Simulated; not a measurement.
**TmAs (rocksalt): from the first guess to the electronic structure**

Method: DFT PBEsol, scalar-relativistic, plane waves, PAW.

## 1. The system as given

Symmetry: Fm-3m, No. 225, cubic system. Conventional cell: a = 5.730 Å, b = 5.730 Å, c = 5.730 Å, α = 90.00°, β = 90.00°, γ = 90.00°. Tm (site symmetry m-3m) has 6 As at 2.86 Å as nearest neighbours. As (site symmetry m-3m) is surrounded by 6 Tm at 2.86 Å.

Coordinates:

```
CELL_PARAMETERS angstrom
0.00000 2.86499 2.86499
2.86499 0.00000 2.86499
2.86499 2.86499 0.00000
ATOMIC_POSITIONS crystal
Tm 0.50000 0.50000 0.50000
As 0.00000 0.00000 0.00000
```

The moments start at Tm 2.00 μB.

## 2. The first run

Contents of input.yaml:

```yaml
crystal:
  lattice:
    - [0.0, 2.8649873872, 2.8649873872]
    - [2.8649873872, 0.0, 2.8649873872]
    - [2.8649873872, 2.8649873872, 0.0]
  atoms:
    - { symbol: Tm, position: [0.5, 0.5, 0.5], spin: 2.0 }
    - { symbol: As, position: [0.0, 0.0, 0.0] }
basis:
  ecutwfc: 420
  ecutrho_ratio: 4
kpoints:
  mp_grid: { grid: [10, 10, 10] }
hamiltonian:
  xc: pbesol
scf:
  occupations: { method: gaussian, width: 0.05 }
output:
  forces: true
  stress: true
  eigenvalues: true
  populations: true
magnetization:
  spin_polarized: true
```

What time and memory should one allow on 4 threads of an Arm CPU, shared host?

About 46 s, with a peak of 0.56 GiB.
